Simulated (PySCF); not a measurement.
# CH8BNSi (SMILES BN(C)[SiH3]) at 6 levels

We compute a comparison of 6 runs (HF/STO-3G, CAM-B3LYP/6-31G*, PBE/6-31G*, TPSS/6-31G*, revPBE/6-31G*, wB97M-V/6-31G*) of CH8BNSi. 

The calculation is run with PySCF 2.14.0.

2 further runs of the same task are left out: 2 set aside as unsound or not needed.

## (1) Starting point

CH8BNSi has 12 atoms, charge 0, and is taken as a singlet. SMILES: `BN(C)[SiH3]`. The coordinates come from a PBE0-D4/def2-TZVP relaxation.

Bond lengths: B1–N2 1.396 Å, N2–C3 1.458 Å, N2–Si4 1.751 Å, B1–H5 1.197 Å, B1–H6 1.200 Å, C3–H7 1.090 Å, C3–H8 1.095 Å, C3–H9 1.095 Å, Si4–H10 1.488 Å, Si4–H11 1.479 Å, Si4–H12 1.488 Å. Some angles: B1–N2–C3 121.9°, B1–N2–Si4 122.4°, C3–N2–Si4 115.8°, N2–B1–H5 119.3°, N2–B1–H6 119.3°, N2–C3–H7 109.8°, N2–C3–H8 111.1°, N2–C3–H9 111.1°, N2–Si4–H10 109.3°, N2–Si4–H11 109.3°.

## (2) A single-point energy at HF/STO-3G (run 1)

The input, input.py:

```python
from pyscf import gto, scf

molecule = gto.M(
    atom=[
    ('B', (0.889800, 0.833600, 1.104200)),
    ('N', (0.070800, 0.136300, 0.215000)),
    ('C', (-1.362600, -0.009500, 0.440600)),
    ('Si', (0.692900, -0.617800, -1.237300)),
    ('H', (2.061000, 0.924100, 0.872700)),
    ('H', (0.404800, 1.328800, 2.083400)),
    ('H', (-1.643400, 0.494400, 1.365400)),
    ('H', (-1.938000, 0.428000, -0.381600)),
    ('H', (-1.644100, -1.064500, 0.520900)),
    ('H', (0.397600, -2.076100, -1.200500)),
    ('H', (2.150200, -0.383200, -1.324900)),
    ('H', (-0.002200, -0.049200, -2.424100)),
],
    verbose=3,
    charge=0,
    basis='sto-3g',
    max_memory=1860,
)

hf = scf.RHF(molecule)
hf.conv_tol = 1e-10
hf.kernel()
if not hf.converged:
    hf = hf.newton().run(hf.mo_coeff, hf.mo_occ)

e_tot = hf.e_tot
print('E = %.10f Eh' % e_tot)
```

Launch:

```bash
$ OMP_NUM_THREADS=1 python input.py
```

The log of the run:

```text
converged SCF energy = -405.83673639081
E = -405.8367363908 Eh
```

Wall time 0.61 s (1 thread of Arm Neoverse V2, shared host); peak memory 0.1 GiB.

## (3) A single-point energy at CAM-B3LYP/6-31G(d) (spherical functions) (run 2)

The input, run.py:

```python
from pyscf import gto, dft

system = gto.M(
    atom='''
B    0.889800   0.833600   1.104200
N    0.070800   0.136300   0.215000
C   -1.362600  -0.009500   0.440600
Si   0.692900  -0.617800  -1.237300
H    2.061000   0.924100   0.872700
H    0.404800   1.328800   2.083400
H   -1.643400   0.494400   1.365400
H   -1.938000   0.428000  -0.381600
H   -1.644100  -1.064500   0.520900
H    0.397600  -2.076100  -1.200500
H    2.150200  -0.383200  -1.324900
H   -0.002200  -0.049200  -2.424100
''',
    basis='6-31g*',
    spin=0,
    charge=0,
    verbose=3,
    max_memory=1860,
)

mf = dft.RKS(system, xc='cam-b3lyp')
mf.conv_tol = 1e-10
mf.grids.level = 5
mf.kernel()
if not mf.converged:
    mf = mf.newton().run(mf.mo_coeff, mf.mo_occ)

e_final = mf.e_tot
print(f'total energy: {e_final:.8f} hartree')
```

Launch:

```bash
$ OMP_NUM_THREADS=1 python run.py
```

The log of the run:

```text
converged SCF energy = -411.954977726724
total energy: -411.95497773 hartree
```

Wall time 27 s (1 thread of Arm Neoverse V2, shared host); peak memory 0.4 GiB.

Runs 3 to 5 aren't shown in full; the table further down has their settings and results.

## (4) The energy at wB97M-V/6-31G(d) (spherical functions) (run 6)

The input, calc.py:

```python
# BN(C)[SiH3]
from pyscf import gto, dft

mol = gto.Mole()
mol.atom = [
    ('B', (0.889800, 0.833600, 1.104200)),
    ('N', (0.070800, 0.136300, 0.215000)),
    ('C', (-1.362600, -0.009500, 0.440600)),
    ('Si', (0.692900, -0.617800, -1.237300)),
    ('H', (2.061000, 0.924100, 0.872700)),
    ('H', (0.404800, 1.328800, 2.083400)),
    ('H', (-1.643400, 0.494400, 1.365400)),
    ('H', (-1.938000, 0.428000, -0.381600)),
    ('H', (-1.644100, -1.064500, 0.520900)),
    ('H', (0.397600, -2.076100, -1.200500)),
    ('H', (2.150200, -0.383200, -1.324900)),
    ('H', (-0.002200, -0.049200, -2.424100)),
]
mol.max_memory = 1860
mol.charge = 0
mol.basis = '6-31g*'
mol.spin = 0
mol.verbose = 3
mol.build()

mf = dft.RKS(mol)
mf.xc = 'wb97m-v'
mf.grids.level = 5
mf.nlcgrids.level = 1
mf.conv_tol = 1e-10
mf.kernel()
if not mf.converged:
    mf = mf.newton().run(mf.mo_coeff, mf.mo_occ)

energy = mf.e_tot
print('E = %.10f Eh' % energy)
```

Launch:

```bash
$ OMP_NUM_THREADS=1 python calc.py
```

The log of the run:

```text
converged SCF energy = -411.924121264292
E = -411.9241212643 Eh
```

It took 1.8 min on 1 thread of Arm Neoverse V2, shared host; peak memory 0.44 GiB.

## (5) The series

```csv
run,level,integration grid,nlc grid,energy (Eh),dipole moment (D),HOMO energy (eV),LUMO energy (eV),wall time
1,HF/STO-3G,–,–,-405.836736,1.70,-8.76,9.10,0.61 s
2,CAM-B3LYP/6-31G* (spherical functions),5,–,-411.954978,1.53,-9.14,1.74,27 s
3,PBE/6-31G* (spherical functions),5,–,-411.682773,1.66,-6.56,-0.54,18 s
4,TPSS/6-31G* (spherical functions),5,–,-412.077898,1.63,-6.66,-0.34,36 s
5,revPBE/6-31G* (spherical functions),5,–,-411.912510,1.64,-6.52,-0.46,18 s
6,wB97M-V/6-31G* (spherical functions),5,1,-411.924121,1.52,-10.09,2.60,1.8 min
```

## (6) Summary of results

| quantity | value |
| --- | --- |
| run 6: total energy | -411.92412 Eh |
| run 6: dipole moment | 1.52 D |
| run 6: HOMO energy | -10.09 eV |
| run 6: LUMO energy | 2.60 eV |
| run 6: HOMO–LUMO gap | 12.68 eV |

The dipole moment (its size) runs from 1.52 D (wB97M-V/6-31G*) to 1.70 D (HF/STO-3G). The two ends differ in method and basis. The HOMO–LUMO gap runs from 6.02 eV (PBE/6-31G*) to 17.86 eV (HF/STO-3G). Totals of different functionals can't be ranked against each other. In run 1 the basis is minimal, so the values are rough. All runs together took 3.4 min, the longest 1.8 min.
